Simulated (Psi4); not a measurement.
**C2H5FSn (SMILES C[CH2][Sn][F]): a chain of runs**

We compute a series of 10 runs (PBE-D4/def2-SVP, PBE0-D4/def2-TZVP, PBE-D4/def2-TZVPP, r2SCAN-D4/def2-TZVPP, B3LYP-D4/def2-TZVPP, PBE0-D4/def2-TZVPP, wB97M-V/def2-TZVPP, CCSD(T)/def2-TZVPP, and more) of C2H5FSn. 

The calculation is run with Psi4 1.11.

**1. Starting point**

The species is C2H5FSn (9 atoms), meant as a singlet with charge 0. As SMILES, `C[CH2][Sn][F]`. The shape comes from GFN2-xTB, rattled, which is rough for such elements, and wasn't checked as a minimum. This is one conformer, not always the lowest. The run starts from this shape.

Bond lengths: C1–C2 1.515 Å, C2–Sn3 2.281 Å, Sn3–F4 1.990 Å, C1–H5 1.021 Å, C1–H6 1.058 Å, C1–H7 1.107 Å, C2–H8 1.068 Å, C2–H9 1.075 Å. Some angles: C1–C2–Sn3 114.7°, C2–Sn3–F4 95.3°, C1–C2–H8 105.1°, C1–C2–H9 110.4°, Sn3–C2–H8 107.0°, Sn3–C2–H9 115.8°, C2–C1–H5 111.5°, C2–C1–H6 109.4°, C2–C1–H7 107.7°, H8–C2–H9 102.5°.

**2. A structure relaxation at PBE-D4/def2-SVP (density fitting, core potential) (run 1)**

Input file c2h5fsn.inp:

```
memory 5.5 GB

molecule molecule1 {
  0 1
  C     -0.355294     0.891422    -0.166458
  C      0.076002    -0.265076     0.711865
  Sn     1.638267    -1.639861    -0.222382
  F      0.653043    -1.902042    -1.930889
  H     -0.618954     0.574977    -1.100193
  H     -1.129703     1.428726     0.313809
  H      0.488136     1.607096    -0.220296
  H     -0.806944    -0.849213     0.855776
  H      0.291771     0.079795     1.707456
  symmetry c1
}

set basis def2-SVP
set scf_type df
set geom_maxiter 60
set max_force_g_convergence 0.0005

result, w = optimize("pbe-d4", return_wfn=True)
```

On the command line:

```sh
$ psi4 -n 2 c2h5fsn.inp c2h5fsn.out
```

c2h5fsn.out:

```text
Psi4 1.11 release

gradient() will perform analytic gradient computation.

   => Loading Basis Set <=

    Name: DEF2-SVP
    Role: ORBITAL
    Keyword: BASIS

    !!!  WARNING: ECP capability is in beta. Please check occupations closely.  !!!

   => PBE-D4(BJ,EEQ)ATM: Empirical Dispersion <=

        a1 =       0.385750
        a2 =       4.806885
       alp =      16.000000
        s6 =       1.000000
        s8 =       0.959481
        s9 =       1.000000
        ga =       3.000000
        gc =       2.000000
        wf =       6.000000

         ---------------------------------------------------------
                                   SCF
                              RKS Reference
                        2 Threads,   5245 MiB Core
         ---------------------------------------------------------

  ==> Geometry <==

    Molecular point group: c1
    Full point group: C1

    Geometry (in Angstrom), charge = 0, multiplicity = 1:

       Center              X                  Y                   Z               Mass
    ------------   -----------------  -----------------  -----------------  -----------------
         C           -1.568214263404     2.215581197938     0.162435484781    12.000000000000
         C           -1.136918263404     1.059083197938     1.040758484781    12.000000000000
         SN           0.425346736596    -0.315701802062     0.106511484781   119.902201630000
[... 5 lines of this table left out ...]
         H           -0.921149263404     1.403954197938     2.036349484781     1.007825032230

  Running in c1 symmetry.

  Rotational constants: A =      0.20455  B =      0.08585  C =      0.06456 [cm^-1]
  Rotational constants: A =   6132.19602  B =   2573.62603  C =   1935.59962 [MHz]
  Nuclear repulsion =  184.136602018756150

  Charge       = 0
  Multiplicity = 1
  Electrons    = 48
  Nalpha       = 24
  Nbeta        = 24

  ==> Algorithm <==

  SCF Algorithm Type is DF.
  DIIS enabled.
  MOM disabled.
  Fractional occupation disabled.
  Guess Type is SAD.
  Energy threshold   = 1.00e-08
  Density threshold  = 1.00e-08
  Integral threshold = 1.00e-12

  ==> Primary Basis <==

  Basis Set: DEF2-SVP
    Blend: DEF2-SVP
    Number of shells: 43
    Number of basis functions: 93
    Number of Cartesian functions: 98
    Spherical Harmonics?: true
    Max angular momentum: 2

  Core potential: DEF2-SVP
    Number of shells: 4
    Number of ECP primitives: 18
    Number of ECP core electrons: 28
    Max angular momentum: 3

  ==> DFT Potential <==

   => LibXC <=

    Version 7.1.2

   => Composite Functional: PBE-D4BJEEQATM <=

    PBE GGA Exchange-Correlation Functional

    Deriv               =              1
    GGA                 =           TRUE
    Meta                =          FALSE

    Exchange Hybrid     =          FALSE
    MP2 Hybrid          =          FALSE

   => Exchange Functionals <=

    1.0000     XC_GGA_X_PBE

   => Correlation Functionals <=

    1.0000     XC_GGA_C_PBE

   => LibXC Density Thresholds  <==

    XC_GGA_C_PBE:  1.00E-12
    XC_GGA_X_PBE:  1.00E-15

   => Molecular Quadrature <=

    Radial Scheme          =       TREUTLER
    Pruning Scheme         =           NONE
    Nuclear Scheme         =       TREUTLER

    Blocking Scheme        =         OCTREE
    BS radius alpha        =              1
    Pruning alpha          =              1
    Radial Points          =             75
    Spherical Points       =            302
    Total Points           =         193615
    Total Blocks           =           1516
    Max Points             =            256
    Max Functions          =             92
    Weights Tolerance      =       1.00E-15

   => Loading Basis Set <=

    Name: (DEF2-SVP AUX)
    Role: JKFIT
    Keyword: DF_BASIS_SCF

  ==> Integral Setup <==

  DFHelper Memory: AOs need 0.038 GiB; user supplied 3.423 GiB.
  SCF_SUBTYPE=INCORE selected. In-core MEM_DF algorithm will be used.
  Using in-core AOs.

  ==> MemDFJK: Density-Fitted J/K Matrices <==

    J tasked:                   Yes
    K tasked:                    No
    wK tasked:                   No
    Memory [MiB]:              3505
    Algorithm:                 Core
    Schwarz Cutoff:           1E-12
    Mask sparsity (%):       2.0812
    Fitting Condition:        1E-10

   => Auxiliary Basis Set <=

  Basis Set: (DEF2-SVP AUX)
    Blend: DEF2-UNIVERSAL-JKFIT
    Number of shells: 151
    Number of basis functions: 535
    Number of Cartesian functions: 680
    Spherical Harmonics?: true
    Max angular momentum: 5

  Cached 100.0% of DFT collocation blocks in 0.419 [GiB].

  Minimum eigenvalue in the overlap matrix is 3.8326280783E-03.
  Reciprocal condition number of the overlap matrix is 6.3287214513E-04.
    Using symmetric orthogonalization.

  ==> Pre-Iterations <==

  SCF Guess: Superposition of Atomic Densities via on-the-fly atomic UHF (no occupation information).

   -------------------------
    Irrep   Nso     Nmo
   -------------------------
     A         93      93
   -------------------------
    Total      93      93
   -------------------------

  ==> Iterations <==

                           Total Energy        Delta E     RMS |[F,P]|

[... 3 lines left out ...]
   @DF-RKS iter   3:  -392.97372236314482   -4.21028e+00   3.04685e-03 ADIIS/DIIS
[... 4 lines left out ...]
   @DF-RKS iter   8:  -393.02820605956259   -2.41062e-05   2.00773e-05 DIIS
[... 4 lines left out ...]
   @DF-RKS iter  13:  -393.02820797918520   -3.71756e-11   1.88980e-08 DIIS
[... 37 lines left out ...]
    Nuclear Repulsion Energy =            184.1366020187561503
[... 4 lines left out ...]
    VV10 Nonlocal Energy =                  0.0000000000000000
[... 97 lines left out ...]
    Weights Tolerance      =       1.00E-15
[... 137 lines left out ...]
    Weights Tolerance      =       1.00E-15
[... 62 lines left out ...]
   @DF-RKS iter   2:  -393.03730574133584    2.78087e-03   9.12817e-04 ADIIS/DIIS
[... 4 lines left out ...]
   @DF-RKS iter   7:  -393.04166959869713   -1.81230e-07   1.24312e-06 DIIS
[... 10 lines left out ...]
    Final Occupation by Irrep:
[... 12 lines left out ...]
    DFT Exchange-Correlation Energy =     -40.9864421437098940
[... 18 lines left out ...]
 Dipole Y            :        -31.9946471           32.1248083            0.1301612
[... 98 lines left out ...]
	   Step    Total Energy     Delta E     Max Force     RMS Force      Max Disp      RMS Disp
[... 111 lines left out ...]
   @DF-RKS iter   1:  -393.03958159074119   -1.76069e-02   6.73386e-04 ADIIS/DIIS
[... 4 lines left out ...]
   @DF-RKS iter   6:  -393.04276923652145   -1.96257e-07   2.69581e-06 DIIS
[... 4 lines left out ...]
   @DF-RKS iter  11:  -393.04276926768551   -2.33058e-12   2.98542e-09 DIIS
[... 18 lines left out ...]
    One-Electron Energy =                -993.1399698323987195
[... 4 lines left out ...]
    Total Energy =                       -393.0427692676855145
[... 107 lines left out ...]
	                                 ==> Convergence Check <==
[... 115 lines left out ...]
                           Total Energy        Delta E     RMS |[F,P]|
[... 5 lines left out ...]
   @DF-RKS iter   4:  -393.04305205677406   -1.74129e-04   3.06589e-05 DIIS
[... 4 lines left out ...]
   @DF-RKS iter   9:  -393.04305717318158   -1.98838e-10   5.00157e-08 DIIS
[... 18 lines left out ...]
    Nuclear Repulsion Energy =            186.2678626138850291
[... 4 lines left out ...]
    VV10 Nonlocal Energy =                  0.0000000000000000
[... 60 lines left out ...]
    Weights Tolerance      =       1.00E-15
[... 126 lines left out ...]
    Weights Tolerance      =       1.00E-15
[... 35 lines left out ...]
   @DF-RKS iter   3:  -393.04315778338577   -1.18084e-04   1.23964e-05 DIIS
[... 4 lines left out ...]
   @DF-RKS iter   8:  -393.04315849682922   -7.76481e-11   5.09435e-08 DIIS
[... 18 lines left out ...]
    Nuclear Repulsion Energy =            185.9724808438909633
[... 4 lines left out ...]
    VV10 Nonlocal Energy =                  0.0000000000000000
[... 60 lines left out ...]
    Weights Tolerance      =       1.00E-15
[... 126 lines left out ...]
    Weights Tolerance      =       1.00E-15
[... 35 lines left out ...]
   @DF-RKS iter   3:  -393.04318118178941   -2.02769e-04   3.26719e-05 DIIS
[... 4 lines left out ...]
   @DF-RKS iter   8:  -393.04318491779162   -8.68567e-11   3.38821e-08 DIIS
[... 18 lines left out ...]
    Nuclear Repulsion Energy =            186.0054168799781564
[... 4 lines left out ...]
    VV10 Nonlocal Energy =                  0.0000000000000000
[... 60 lines left out ...]
    Weights Tolerance      =       1.00E-15
[... 126 lines left out ...]
    Weights Tolerance      =       1.00E-15
[... 24 lines left out ...]
   @DF-RKS iter   3:  -393.04318773869795   -3.20297e-06   4.11807e-06 DIIS
[... 4 lines left out ...]
  Energy and wave function converged.
[... 17 lines left out ...]
    Virtual:

      25A     -0.116653    26A     -0.036800    27A      0.014777
      28A      0.060349    29A      0.087725    30A      0.098180
      31A      0.124199    32A      0.138866    33A      0.168052
[... 19 lines of this table left out ...]
      91A     14.795186    92A     14.972588    93A     51.681340

    Final Occupation by Irrep:
              A
    DOCC [    24 ]
    NA   [    24 ]
    NB   [    24 ]

  @DF-RKS Final Energy:  -393.04318783205827

   => Energetics <=

    Nuclear Repulsion Energy =            185.9257697571669041
    One-Electron Energy =                -992.1983483371489001
    Two-Electron Energy =                 454.2180714255310932
    DFT Exchange-Correlation Energy =     -40.9821005692271569
    Empirical Dispersion Energy =          -0.0065801083802059
    VV10 Nonlocal Energy =                  0.0000000000000000
    Total Energy =                       -393.0431878320582655

Computation Completed

Properties will be evaluated at   0.000000,   0.000000,   0.000000 [a0]

Properties computed using the SCF density matrix

 Multipole Moments:

 ------------------------------------------------------------------------------------
     Multipole            Electronic (a.u.)      Nuclear  (a.u.)        Total (a.u.)
 ------------------------------------------------------------------------------------

 L = 1.  Multiply by 2.5417464519 to convert [e a0] to [Debye]
 Dipole X            :         30.7133763          -30.5051080            0.2082683
 Dipole Y            :        -39.4317188           39.2591173           -0.1726014
 Dipole Z            :          6.5848751           -5.6706410            0.9142341
 Magnitude           :                                                    0.9534102

 ------------------------------------------------------------------------------------

	total time  =          4 seconds =       0.07 minutes

         ------------------------------------------------------------
                                   SCF GRAD
         ------------------------------------------------------------

  ==> Geometry <==

    Molecular point group: c1
    Full point group: C1

    Geometry (in Angstrom), charge = 0, multiplicity = 1:

       Center              X                  Y                   Z               Mass
    ------------   -----------------  -----------------  -----------------  -----------------
         C           -1.412928077424     2.235713185793     0.074732922577    12.000000000000
         C           -1.015063585156     1.114087526562     1.035920534316    12.000000000000
         SN           0.336837435551    -0.422172810779     0.137925947404   119.902201630000
[... 5 lines of this table left out ...]
         H           -0.560856967999     1.492048589134     1.978780498554     1.007825032230

  Nuclear repulsion =  185.925769757166904

   => Molecular Quadrature <=

    Radial Scheme          =       TREUTLER
    Pruning Scheme         =           NONE
    Nuclear Scheme         =       TREUTLER

    Blocking Scheme        =         OCTREE
    BS radius alpha        =              1
    Pruning alpha          =              1
    Radial Points          =             75
    Spherical Points       =            302
    Total Points           =         193641
    Total Blocks           =           1504
    Max Points             =            256
    Max Functions          =             93
    Weights Tolerance      =       1.00E-15

  -Total Gradient:
     Atom            X                  Y                   Z
    ------   -----------------  -----------------  -----------------
       1       -0.000031029167    -0.000113099521    -0.000076559883
       2       -0.000079580005     0.000109999894     0.000229573693
       3        0.000031829132     0.000008370270    -0.000020971772
[... 5 lines of this table left out ...]
       9       -0.000010646926    -0.000039141010    -0.000027199769

	total time  =          2 seconds =       0.03 minutes

    			-----------------------------------------

    			 OPTKING 3.0: for geometry optimizations

    			        with contributions from

    			-----------------------------------------

	                            ===> Fragment 1 <==

	 Z (Atomic Numbers)          Masses                          Geom
	       6.000000            12.000000         -2.67004710  4.22488562  0.14122476
	       6.000000            12.000000         -1.91819218  2.10532030  1.95760610
	      50.000000            119.902202         0.63653050 -0.79779099  0.26064227
[... 5 lines of this table left out ...]
	       1.000000             1.007825         -1.05986607  2.81956320  3.73935320

	 - Coordinate -           - BOHR/RAD -       - ANG/DEG -
	 R(1,2)           =         2.890862           1.529778
	 R(1,5)           =         2.094746           1.108492
	 R(1,6)           =         2.100720           1.111653
[... 29 lines of this table left out ...]
	 D(7,1,2,9)       =         0.927008          53.113674

	        --- Internal Coordinate Step in ANG or DEG, aJ/ANG or AJ/DEG ---
	-------------------------------------------------------------------------------
	           Coordinate      Previous         Force          Change          New
	           ----------      --------        ------          ------        ------
	               R(1,2)       1.52978       -0.00021       -0.00002       1.52976
	               R(1,5)       1.10849        0.00012        0.00005       1.10854
	               R(1,6)       1.11165        0.00021        0.00005       1.11170
[... 29 lines of this table left out ...]
	           D(7,1,2,9)      53.11367        0.00000        0.07061      53.18428
	-------------------------------------------------------------------------------

	                                 ==> Convergence Check <==

	Measures of convergence in internal coordinates in au.

	Criteria marked as inactive (o), active & met (*), and active & unmet ( ).

	----------------------------------------------------------------------------------------------
	   Step    Total Energy     Delta E     Max Force     RMS Force      Max Disp      RMS Disp
	----------------------------------------------------------------------------------------------
	  Convergence Criteria              o    5.00e-04 *             o             o             o
	----------------------------------------------------------------------------------------------
	     7    -393.04318783   -2.91e-06 o    1.51e-04 *    4.19e-05 o    2.69e-03 o    9.29e-04 o  ~
	----------------------------------------------------------------------------------------------

Next Geometry in Ang
	Fragment 1 (Ang)

	    C  -1.4133542449   2.2359251408   0.0746865157
	    C  -1.0149598728   1.1137894613   1.0350310819
	   Sn   0.3360844360  -0.4235792917   0.1386757365
[... 5 lines of this table left out ...]
	    H  -0.5603487643   1.4919713463   1.9777516242

    Final optimized geometry and variables:
    Molecular point group: c1
    Full point group: C1

    Geometry (in Angstrom), charge = 0, multiplicity = 1:

    C           -1.412928077424     2.235713185793     0.074732922577
    C           -1.015063585156     1.114087526562     1.035920534316
    SN           0.336837435551    -0.422172810779     0.137925947404
[... 5 lines of this table left out ...]
    H           -0.560856967999     1.492048589134     1.978780498554

    Psi4 run time: 0:00:57.18

[set-up sections that repeat, and orbital energies of the middle runs, are left out above]
```

On the terminal:

```text
Optimizer: Optimization complete!
```

Run time: 59 s. Hardware: 2 threads of Intel Xeon Platinum 8259CL at 2.50GHz (Skylake/Cascade Lake), shared host; peak memory 0.81 GiB.

Steps, from the record of the run:

| step | energy from the first frame kept (eV) | largest force (eV/Å) |
| --- | --- | --- |
| 0 | 0.0000 | 3.7892 |
| 1 | -0.3663 | 0.7499 |
| 2 | -0.3962 | 0.3001 |
| 3 | -0.4041 | 0.1178 |
| 4 | -0.4068 | 0.0695 |
| 5 | -0.4075 | 0.0358 |
| 6 | -0.4076 | 0.0137 |

After the run. Bond lengths: C1–C2 1.530 Å, C2–Sn3 2.235 Å, Sn3–F4 1.993 Å, C1–H5 1.108 Å, C1–H6 1.112 Å, C1–H7 1.110 Å, C2–H8 1.117 Å, C2–H9 1.113 Å. Some angles: C1–C2–Sn3 114.1°, C2–Sn3–F4 92.6°, C1–C2–H8 111.3°, C1–C2–H9 112.9°, Sn3–C2–H8 103.3°, Sn3–C2–H9 109.1°, C2–C1–H5 111.2°, C2–C1–H6 112.4°, C2–C1–H7 111.4°, H8–C2–H9 105.3°.

(Part 1 of 3 ends here.)
